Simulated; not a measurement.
Task: energies of removing a hydrogen of CH₅FN₂Si, SMILES C=N[SiH](N)F, with the program through its Python package. Give the script and its output. Use (for the species named): PBE0, def2-SVP basis, multiplicity 1.

```xyz
10

C    -1.5729    0.6868    0.4091
N    -0.9258   -0.2108   -0.1375
Si    0.6974    0.1727   -0.4670
N     1.4860   -1.3305   -0.1675
F     1.2545    1.1726    0.6462
H    -2.6850    0.5595    0.6203
H    -1.2223    1.7419    0.6668
H     0.9810    0.6477   -1.8429
H     0.7881   -1.9814   -0.5764
H     1.2822   -1.5097    0.8518
```

The script, `bde_ch5fn2si.py`:
```python
"""Cost of removing each kind of hydrogen from CH5FN2Si, fragments frozen."""

import dft as az


def total_energy(molecule, charge=0, unpaired=0):
    calc = (
        molecule.calculation()
        .basis(gaussian="def2-SVP")
        .functional("pbe0")
    )
    if charge:
        calc = calc.charge(charge)
    if unpaired:
        calc = calc.spin("collinear", total=unpaired)
    return calc.run().report["free_energy_ev"]

GEOMETRY = """
C    -1.57290    0.68680    0.40910
N    -0.92580   -0.21080   -0.13750
Si    0.69740    0.17270   -0.46700
N     1.48600   -1.33050   -0.16750
F     1.25450    1.17260    0.64620
H    -2.68500    0.55950    0.62030
H    -1.22230    1.74190    0.66680
H     0.98100    0.64770   -1.84290
H     0.78810   -1.98140   -0.57640
H     1.28220   -1.50970    0.85180
"""

def without(molecule, index):
    rest = az.Crystal.molecule()
    for i, site in enumerate(molecule.cartesian_sites):
        if i != index:
            rest = rest.atom(site.symbol, site.position_ang)
    return rest


def main() -> None:
    mol = az.Crystal.molecule()
    for line in GEOMETRY.strip().splitlines():
        symbol, *xyz = line.split()
        mol = mol.atom(symbol, [float(v) for v in xyz])

    whole = total_energy(mol, 0)
    hydrogen = total_energy(az.Crystal.molecule().atom("H", (0, 0, 0)), 0, 1)
    print(f"E(molecule) = {whole:.5f} eV, E(H) = {hydrogen:.5f} eV")
    for index in [6, 7, 9]:
        radical = total_energy(without(mol, index), 0, 1)
        print(f"H{index}: homolysis {(radical + hydrogen - whole):.3f} eV")


if __name__ == "__main__":
    main()
```

`python bde_ch5fn2si.py` gives:
```text
E(molecule) = -14676.07292 eV, E(H) = -13.61361 eV
H6: homolysis 4.154 eV
H7: homolysis 4.161 eV
H9: homolysis 4.805 eV
```

Notes:
- Total energies depend on the basis set; only differences at equal settings carry meaning.
- The geometry is a force-field or estimated start, not a minimum of this method, and the basis set is short of its limit. All parts are taken at fixed geometry, without zero-point energy.
- Finished in 18 s on 1 thread of Arm Neoverse V2, with other jobs on the host, peak memory 0.3 GiB.

(Lines on the test bed's own set-up are left out of the output.)
